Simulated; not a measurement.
# CdPtC4N4: one candidate of a structure search, part 2 of 3

Where does this trial cell of CdPtC4N4 go when cell and atoms are let free?

DFT PBE, scalar-relativistic, plane waves, PAW. The steps go on from the part before.

**4. Coarse relaxation**

Contents of input.yaml:

```yaml
crystal:
  lattice:
    - [5.98654494, 0.0, 0.0]
    - [0.0, 5.98654494, 0.0]
    - [0.0, 0.0, 5.98654494]
  atoms:
    - { symbol: Cd, position: [0.5, 0.5, 0.5] }
    - { symbol: Pt, position: [0.0, 0.0, 0.0], spin: 1.0 }
    - { symbol: C, position: [0.184878, 0.184878, 0.184878] }
    - { symbol: C, position: [0.184878, 0.815122, 0.815122] }
    - { symbol: C, position: [0.815122, 0.184878, 0.815122] }
    - { symbol: C, position: [0.815122, 0.815122, 0.184878] }
    - { symbol: "N", position: [0.29771434, 0.29771434, 0.29771434] }
    - { symbol: "N", position: [0.29771434, 0.70228566, 0.70228566] }
    - { symbol: "N", position: [0.70228566, 0.29771434, 0.70228566] }
    - { symbol: "N", position: [0.70228566, 0.70228566, 0.29771434] }
basis:
  ecutwfc: 420
kpoints:
  mp_grid: { grid: [4, 4, 4] }
hamiltonian:
  xc: pbe
scf:
  occupations: { method: gaussian, width: 0.1 }
  lower_state_search: "off"
output:
  forces: true
  stress: true
  eigenvalues: true
  populations: true
magnetization:
  spin_polarized: true
relax:
  adjacent_minimum: "off"
  f_tol: 0.04
  max_steps: 70
  cell: { stress_tol: 0.4 }
```

Launch:

```bash
$ dft run input.yaml --threads 1 --pin off --max-ram 2560MiB --backend cpu --events-out ev --progress --plain --runs-dir out
```

The log of the run:

```text
Warning: RAYON_NUM_THREADS=1 ignored (pool sized by the plan → 1); use --threads N
Engine: dft, x86_64-unknown-linux-gnu
Pseudopotentials: kind: paw
Pseudopotential: Cd, paw, valence charge 20, recommended cutoff 420 eV (normal), Cd.paw
Pseudopotential: Pt, paw, valence charge 18, recommended cutoff 420 eV (normal), Pt.paw
Pseudopotential: C, paw, valence charge 4, recommended cutoff 420 eV (normal), C.paw
Pseudopotential: N, paw, valence charge 5, recommended cutoff 420 eV (normal), N.paw
Functional definition: PBE
  parameter kappa = 0.804
  parameter beta = 0.06672455060314922
  exchange = pbe_x(kappa = kappa, mu = beta*pi^2/3)
  correlation = pbe_c(beta = beta)
Crystal: 10 atoms, lattice volume = 214.550 Å³
Basis set: ecut = 420 eV, 4169 PW (Γ), exchange–correlation on 90×90×90 points (8 copies of the dense FFT grid, shifted against one another)
Bands: 48, of which v1, the nominal top of the filled ones, is band 37 counted from 1 (36 counted from 0)
Symmetry: 24 space group operations
Space group: P-43m (ITA 215), of the structure as read, at distance tolerance 6.0e-5 Å
Magnetic group: BNS 215.70 (UNI 1572), of the structure as read, at distance tolerance 6.0e-5 Å
k-points: 10 of 64 (time reversal used)
Non-local potential: Cd, projectors of the file, l = 0: 3, l = 1: 2, l = 2: 2, l = 3: 1
Non-local potential: Pt, projectors of the file, l = 0: 3, l = 1: 2, l = 2: 2, l = 3: 1
Non-local potential: C, projectors of the file, l = 0: 2, l = 1: 2, l = 2: 1
Non-local potential: N, projectors of the file, l = 0: 2, l = 1: 2, l = 2: 1
PAW form: soft (Blöchl's): semilocal exchange-correlation on the pseudo side does not see the compensation charge
PAW one-centre angular grid: Cd, 590 points (default); XC on 64 Gauss nodes
PAW one-centre angular grid: Pt, 590 points (default); XC on 64 Gauss nodes
PAW one-centre angular grid: C, 110 points (default); XC on 64 Gauss nodes
PAW one-centre angular grid: N, 110 points (default); XC on 64 Gauss nodes
Initial density: superposition of atomic densities (chi_scale 0.1, normalization cell, long waves kept (reshape's long-wave potential 0.26 eV rms))
Starting moments: Σ|m| = 1 μB on 1 of 10 sites
Initial wavefunctions: pseudopotential atomic-orbital guess
Functional: x = pbe(κ = 0.804, μ = 0.2195149727645171), c = pbe(β = 0.06672455060314922)
SCF iter   1: F=—  HF=-23323.801983 eV  |F-HF|=—  |Δ(HF+E_count)|=         —  Δρ=7.44e-2 (↑7.44e-2 ↓6.54e-2)  dr2=6.57e1  dr2_m=1.81e-1  M=1.838 μB ∫|m|=1.838 μB  β_m=0.30  ethr=3.10e-3  ⟨swp⟩=6.7  Hψ=4076  notcnv=0
preconditioner: auto → none  [metal: Δε(μ)=0.029 eV  Ē_g=12.966 eV  σ=0.100 eV  W_gap=0.16  n_scr=32 (ndim 8)  ℏωp=19.3 eV  f_vac=0.279  D(μ)=13.28/eV (n_scr^D=146)  sad-step TF]
SCF iter   2: F=—  HF=-23314.368767 eV  |F-HF|=—  |Δ(HF+E_count)|=    9.43e0  Δρ=3.38e-2 (↑3.38e-2 ↓3.25e-2)  dr2=1.13e1  dr2_m=9.47e-2  M=1.994 μB ∫|m|=1.994 μB  β_m=0.30  ethr=3.10e-3  ⟨swp⟩=3.1  Hψ=2198  notcnv=0  defer=20
SCF iter   3: F=—  HF=-23311.569692 eV  |F-HF|=—  |Δ(HF+E_count)|=    2.80e0  Δρ=1.58e-2 (↑1.52e-2 ↓1.58e-2)  dr2=1.37e0  dr2_m=5.75e-2  M=1.999 μB ∫|m|=1.999 μB  β_m=0.30  ethr=3.10e-3  ⟨swp⟩=3.0  Hψ=2187  notcnv=0  defer=20
SCF iter   4: F=—  HF=-23311.187297 eV  |F-HF|=—  |Δ(HF+E_count)|=   3.82e-1  Δρ=8.58e-3 (↑6.39e-3 ↓8.58e-3)  dr2=1.60e-1  dr2_m=3.73e-2  M=1.999 μB ∫|m|=2.000 μB  β_m=0.30  ethr=1.85e-3  ⟨swp⟩=3.0  Hψ=1868  notcnv=0  defer=20
SCF iter   5: F=—  HF=-23311.178750 eV  |F-HF|=—  |Δ(HF+E_count)|=   8.55e-3  Δρ=5.59e-3 (↑3.28e-3 ↓5.59e-3)  dr2=4.93e-2  dr2_m=2.20e-2  M=2.000 μB ∫|m|=2.002 μB  β_m=0.30  ethr=2.17e-4  ⟨swp⟩=2.6  Hψ=1752  notcnv=0  defer=20
SCF iter   6: F=—  HF=-23311.186434 eV  |F-HF|=—  |Δ(HF+E_count)|=   7.68e-3  Δρ=2.83e-3 (↑2.58e-3 ↓2.83e-3)  dr2=4.28e-3  dr2_m=1.22e-2  M=2.000 μB ∫|m|=2.003 μB  β_m=0.30  ethr=6.66e-5  ⟨swp⟩=2.8  Hψ=1755  notcnv=0  defer=20
SCF iter   7: F=—  HF=-23311.192841 eV  |F-HF|=—  |Δ(HF+E_count)|=   6.41e-3  Δρ=2.02e-3 (↑2.02e-3 ↓1.77e-3)  dr2=2.17e-3  dr2_m=6.72e-3  M=2.000 μB ∫|m|=2.005 μB  β_m=0.30  ethr=5.78e-6  ⟨swp⟩=2.0  Hψ=1693  notcnv=0  defer=20
SCF iter   8: F=—  HF=-23311.194547 eV  |F-HF|=—  |Δ(HF+E_count)|=   1.71e-3  Δρ=1.45e-3 (↑1.45e-3 ↓1.35e-3)  dr2=1.48e-4  dr2_m=3.83e-3  M=2.000 μB ∫|m|=2.006 μB  β_m=0.30  ethr=2.93e-6  ⟨swp⟩=2.5  Hψ=1684  notcnv=0  defer=20
Mixer restart at iter 8: flushing history
spin-set hold released at iteration 8 (site moments contracting): the magnetisation degrees of freedom join the quasi-Newton model from the next iteration; the mixer history was flushed
SCF iter   9: F=—  HF=-23311.195829 eV  |F-HF|=—  |Δ(HF+E_count)|=   1.28e-3  Δρ=1.10e-3 (↑1.02e-3 ↓1.10e-3)  dr2=4.66e-5  dr2_m=2.21e-3  M=2.000 μB ∫|m|=2.008 μB  β_m=0.65  ethr=1.99e-7  ⟨swp⟩=2.0  Hψ=1570  notcnv=0  defer=20
SCF iter  10: F=—  HF=-23311.199044 eV  |F-HF|=—  |Δ(HF+E_count)|=   3.22e-3  Δρ=8.89e-4 (↑8.89e-4 ↓6.34e-4)  dr2=1.01e-2  dr2_m=7.48e-5  M=2.000 μB ∫|m|=2.013 μB  β_m=0.37  ethr=6.30e-8  ⟨swp⟩=3.7  Hψ=2406  notcnv=0  defer=20  recentre
SCF iter  11: F=—  HF=-23311.197390 eV  |F-HF|=—  |Δ(HF+E_count)|=   1.65e-3  Δρ=2.78e-4 (↑1.79e-4 ↓2.78e-4)  dr2=7.61e-5  dr2_m=9.64e-5  M=2.000 μB ∫|m|=2.012 μB  β_m=0.37  ethr=6.30e-8  ⟨swp⟩=3.0  Hψ=2227  notcnv=0  defer=20
SCF iter  12: F=—  HF=-23311.197442 eV  |F-HF|=—  |Δ(HF+E_count)|=   5.17e-5  Δρ=1.02e-4 (↑1.02e-4 ↓9.26e-5)  dr2=1.22e-6  dr2_m=1.84e-5  M=2.000 μB ∫|m|=2.014 μB  β_m=0.65  ethr=6.30e-8  ⟨swp⟩=2.0  Hψ=1610  notcnv=0  defer=20
SCF iter  13: F=—  HF=-23311.197460 eV  |F-HF|=—  |Δ(HF+E_count)|=   1.86e-5  Δρ=4.80e-5 (↑3.31e-5 ↓4.80e-5)  dr2=1.27e-6  dr2_m=3.08e-6  M=2.000 μB ∫|m|=2.015 μB  β_m=0.83  ethr=1.65e-9  ⟨swp⟩=3.0  Hψ=2154  notcnv=0  defer=20
SCF iter  14: F=—  HF=-23311.197464 eV  |F-HF|=—  |Δ(HF+E_count)|=   3.62e-6  Δρ=1.05e-5 (↑1.05e-5 ↓9.50e-6)  dr2=6.48e-7  dr2_m=7.48e-8  M=2.000 μB ∫|m|=2.015 μB  β_m=0.73  ethr=1.65e-9  ⟨swp⟩=2.9  Hψ=1884  notcnv=0  defer=20
iter 15 did not close the SCF: its close was put off for a magnetic moment that had not settled (scf_convergence_deferred on its scf_iter line)
SCF iter  15: F=-23311.197464 eV  HF=-23311.197464 eV  |F-HF|=4.42e-8  |Δ(HF+E_count)|=   1.53e-7  Δρ=4.83e-6 (↑4.08e-6 ↓4.83e-6)  dr2=6.42e-8  dr2_m=2.41e-8  M=2.000 μB ∫|m|=2.015 μB  β_m=0.73  ethr=1.35e-10  ⟨swp⟩=11.2  Hψ=4724  notcnv=0
iter 16 did not close the SCF: its close was put off for a magnetic moment that had not settled (scf_convergence_deferred on its scf_iter line)
SCF iter  16: F=-23311.197464 eV  HF=-23311.197464 eV  |F-HF|=9.43e-9  |Δ(HF+E_count)|=   4.23e-9  Δρ=1.83e-6 (↑1.63e-6 ↓1.83e-6)  dr2=1.29e-8  dr2_m=2.36e-9  M=2.000 μB ∫|m|=2.015 μB  β_m=0.63  ethr=8.68e-11  ⟨swp⟩=2.0  Hψ=3169  notcnv=0
SCF iter  17: F=-23311.197464 eV  HF=-23311.197464 eV  |F-HF|=8.37e-11  |Δ(HF+E_count)|=   2.51e-9  Δρ=3.34e-7 (↑3.34e-7 ↓3.15e-7)  dr2=7.31e-11  dr2_m=1.83e-10  M=2.000 μB ∫|m|=2.015 μB  ethr=1.74e-11  ⟨swp⟩=1.5  Hψ=2818  notcnv=0
SCF 1 converged in 17 iterations: F = -23311.197464 eV  dr2 = 7.31e-11
relax step   1: F+E_penalty+E_count = -23311.19746367 eV  Δ(F+E_penalty+E_count) = +0.000e0 eV  max|allowed force component| = 7.146e-1 eV/Å  Δτ_max = 0.0000 Å  P = +5.862 GPa  Ω = 214.550 Å³  (17 SCF iters, dr2 threshold 1.00e-7 eV, accepted)
[... 21 lines left out ...]
relax step   2: F+E_penalty+E_count = -23311.56027084 eV  Δ(F+E_penalty+E_count) = -3.628e-1 eV  max|allowed force component| = 3.536e-1 eV/Å  Δτ_max = 0.0125 Å  P = +1.263 GPa  Ω = 229.835 Å³  energy of the carried Pulay correction = -2.624e-2 eV  (11 SCF iters, dr2 threshold 1.00e-6 eV, accepted)
[... 17 lines left out ...]
relax step   3: F+E_penalty+E_count = -23311.59054707 eV  Δ(F+E_penalty+E_count) = -3.028e-2 eV  max|allowed force component| = 6.039e-2 eV/Å  Δτ_max = 0.0104 Å  P = +0.195 GPa  Ω = 235.161 Å³  energy of the carried Pulay correction = -3.496e-2 eV  (10 SCF iters, dr2 threshold 1.00e-6 eV, accepted)
[... 15 lines left out ...]
relax step   4: F+E_penalty+E_count = -23311.59011469 eV  Δ(F+E_penalty+E_count) = +4.324e-4 eV  max|allowed force component| = 2.521e-3 eV/Å  Δτ_max = 0.0025 Å  P = +0.013 GPa  Ω = 236.139 Å³  energy of the carried Pulay correction = -3.654e-2 eV  (9 SCF iters, dr2 threshold 2.28e-7 eV, accepted)
[... 11 lines left out ...]
relax step   5: F+E_penalty+E_count = -23311.64787355 eV  Δ(F+E_penalty+E_count) = -5.776e-2 eV  max|allowed force component| = 4.853e-3 eV/Å  Δτ_max = 0.0000 Å  P = +0.340 GPa  Ω = 236.139 Å³  stress off target by 3.40e-1 GPa  SCF on the basis re-selected at this cell (its energy is not comparable with the rows above)  (7 SCF iters)
basis re-selected at this cell: Δ(F+E_penalty+E_count) = -5.776e-2 eV, ΔP = +0.327 GPa vs the last step (what re-selecting the basis moved, of the pressure what is left beyond the Pulay correction that the steps carried, after the strain that the cell walked since its last selection, with what the two solves' SCF thresholds leave and, on support functions, any second-order correction that the steps lacked; it is no measure of the basis error at this ecutwfc). This SCF's stress stands 3.40e-1 GPa from its target on what of the cell is left free (relax.cell.stress_tol is 4.00e-1 GPa) and its largest allowed force component is 4.85e-3 eV/Å (relax.f_tol is 4.00e-2 eV/Å): within both
SCF converged after 7 iterations
Magnetization: 2.0000 μB (38.0000 up, 36.0000 down)
Absolute magnetization: 2.0079 μB (∫|ρ↑−ρ↓|, with the PAW one-centre terms)
Spin contamination: 0.0021 ħ² per cell (⟨S²⟩ above its minimum at these occupations)
Per-site moments (μB) at R_I (Å): [(0.009593084370557252, 0.8979430525518283), (0.6083329036787326, 0.8272635203253792), (0.025115296975053977, 0.4828519968914427), (0.025115296975054054, 0.48285199689144326), (0.025115296975054078, 0.48285199689144326), (0.025115296975054137, 0.48285199689144326), (0.04169595327009406, 0.4828519968914427), (0.04169595327009421, 0.48285199689144326), (0.04169595327009423, 0.48285199689144326), (0.04169595327009415, 0.48285199689144326)]
Free energy (F): -23311.647874 eV
Harris-Foulkes:  -23311.647874 eV  (|F-HF|=5.53e-10)
Internal energy: -23311.590720 eV  (E = F + TS)
E sigma→0 (E₀):  -23311.619297 eV
Entropy (-TS):   -0.057153 eV (-5.715 meV/atom)
Fermi energy:    1.055121 eV
--- Per-component energies (eV) ---
  E_band       = -1401.988397
  E_kinetic    = 1990.930727
  E_local      = -11097.950898  (includes V_loc(G=0)·N_el)
  E_nonlocal   = 534.027273
  E_hartree    = 4573.796345
  E_xc         = -854.255010
  E_vxc        = -1044.343484  (∫ρ·V_xc dr)
  E_paw        = -14443.776919  (= ΣΔE_a)
  E_vpaw       = -932.242605  (= ΣTr[D̂ρ^β])
  E_aug_tail   = 0.000639  (compensation charges beyond the density's cutoff)
  E_ewald      = -4014.362878
  E_smearing   = -0.057153  (= −TS)
  E_closure    = 0.000000  (closes the sum)
  Σ components = -23311.647874   (vs F -23311.647874, Δ=0.00e0)
--- Forces (eV/Å), atoms counted from 1 ---
  atom   1  Cd     0.00000000     0.00000000    -0.00000000
  atom   2  Pt    -0.00000000     0.00000000     0.00000000
  atom   3  C      0.00485292     0.00485292     0.00485292
  atom   4  C      0.00485292    -0.00485292    -0.00485292
  atom   5  C     -0.00485292     0.00485292    -0.00485292
  atom   6  C     -0.00485292    -0.00485292     0.00485292
  atom   7  N     -0.00213654    -0.00213654    -0.00213654
  atom   8  N     -0.00213654     0.00213654     0.00213654
  atom   9  N      0.00213654    -0.00213654     0.00213654
  atom  10  N      0.00213654     0.00213654    -0.00213654
  max |Σ_I F_I| component: 2.34e-17 eV/Å
--- Stress (GPa, compression-positive) ---
        0.339632      -0.000000      -0.000000
       -0.000000       0.339632       0.000000
       -0.000000       0.000000       0.339632
  P = ⅓ Tr σ = 0.3396 GPa (3.396 kbar)
--- Band table (eV; the first three rows and the last of 20) ---
  k-point 0 ↑: bands = ["-100.3195", "-98.2616", "-61.4074", "-61.4074", "-61.4074", "-52.5018", "-52.5018", "-52.5018", "-16.3875", "-16.3127", "-16.3127", "-16.3127", "-7.4352", "-7.4296", "-7.4296", "-7.4296", "-6.3669", "-6.3669", "-5.9795", "-5.9795", "-5.9795", "-5.3480", "-3.6246", "-3.6246", "-3.5261", "-3.5261", "-3.5261", "-2.3318", "-2.3318", "-2.3318", "-2.2317", "-2.2317", "-2.2317", "-1.2745", "-1.2745", "0.3511", "0.3511", "0.3511", "5.4946", "5.6207", "5.6207", "5.6207", "6.2394", "6.2394", "6.2394", "6.2971", "6.2971", "7.1302"]
[... 3 lines left out ...]
--- Relaxed structure (4 steps of the walk, 4 accepted, 1 SCFs on fresh bases) ---
  F+E_penalty+E_count = -23311.64787355 eV   max|allowed force component| = 4.853e-3 eV/Å   (the final SCF, on the basis selected at the relaxed cell)
  cell:  # Å, volume = 236.1392 Å³
    - [6.180961016447954, -1.861732279574328e-33, -3.9481563859938335e-33]
    - [-2.246918268451775e-33, 6.180961016447954, -1.0913603018194335e-33]
    - [-3.9481563859938335e-33, -3.2098832406453932e-34, 6.180961016447954]
  atoms:
    - { symbol: Cd, position: [0.5, 0.5, 0.5] }
    - { symbol: Pt, position: [-3.576853280347683e-20, -2.716597428112339e-20, 9.960857236411495e-21] }
    - { symbol: C, position: [0.187328255611457, 0.187328255611457, 0.187328255611457] }
    - { symbol: C, position: [0.187328255611457, 0.8126717443885432, 0.8126717443885432] }
    - { symbol: C, position: [0.8126717443885432, 0.187328255611457, 0.8126717443885432] }
    - { symbol: C, position: [0.8126717443885432, 0.8126717443885432, 0.187328255611457] }
    - { symbol: N, position: [0.296666840081622, 0.296666840081622, 0.296666840081622] }
    - { symbol: N, position: [0.296666840081622, 0.7033331599183781, 0.7033331599183781] }
    - { symbol: N, position: [0.7033331599183781, 0.296666840081622, 0.7033331599183781] }
    - { symbol: N, position: [0.7033331599183781, 0.7033331599183781, 0.296666840081622] }
--- Löwdin populations: 10 sites ---
  site symbol       q [e]    m [muB]
     0     Cd     18.4922     0.0097
     1     Pt     16.9139     0.8523
     2      C      4.1005     0.1598
     3      C      4.1005     0.1598
     4      C      4.1005     0.1598
     5      C      4.1005     0.1598
     6      N      5.3609     0.0980
     7      N      5.3609     0.0980
     8      N      5.3609     0.0980
     9      N      5.3609     0.0980
  spilling = 0.010115 (of n_electrons = 74.000000)
```

It took 2.3 min on 1 thread of Intel Xeon Platinum 8259CL at 2.50GHz (Skylake/Cascade Lake), shared host; peak memory 0.61 GiB.

Relaxation path:

```
step  energy from step 1 (eV/cell)  largest force component (eV/Å)  pressure (GPa)  volume (Å³)
   1                        0.0000                          0.7146            5.86       214.55
   2                       -0.3628                          0.3536            1.26       229.83
   3                       -0.3931                          0.0604            0.19       235.16
   4                       -0.3927                          0.0025            0.01       236.14
   5                       -0.4504                          0.0049            0.34       236.14
```

Step 1 is the start. Step 5 repeats the geometry before it on a plane-wave basis chosen anew for that cell, so its energy need not be comparable with the rows above.

|  | before | after | change |
| --- | --- | --- | --- |
| a (Å) | 5.987 | 6.181 | +3.2 % |
| b (Å) | 5.987 | 6.181 | +3.2 % |
| c (Å) | 5.987 | 6.181 | +3.2 % |
| volume (Å³/atom) | 21.46 | 23.61 | +10.1 % |
| shortest distance (Å) | 1.170 | 1.171 | 0.0 % |
| space group (0.01 Å) | P-43m | P-43m | same |

Forces and stress were held to the start's 24 operations: a distortion of lower symmetry was not tested.

Per atom:

```
atom  moment in the atom's sphere (μB)  Löwdin electrons
 Cd1                              0.01             18.49
 Pt2                              0.61             16.91
  C3                              0.03              4.10
  C4                              0.03              4.10
  C5                              0.03              4.10
  C6                              0.03              4.10
  N7                              0.04              5.36
  N8                              0.04              5.36
  N9                              0.04              5.36
 N10                              0.04              5.36
```

The Löwdin counts miss 0.75 of the 74 electrons, which the atomic orbitals do not span, so they are no charges.

[end of part 2 of 3]
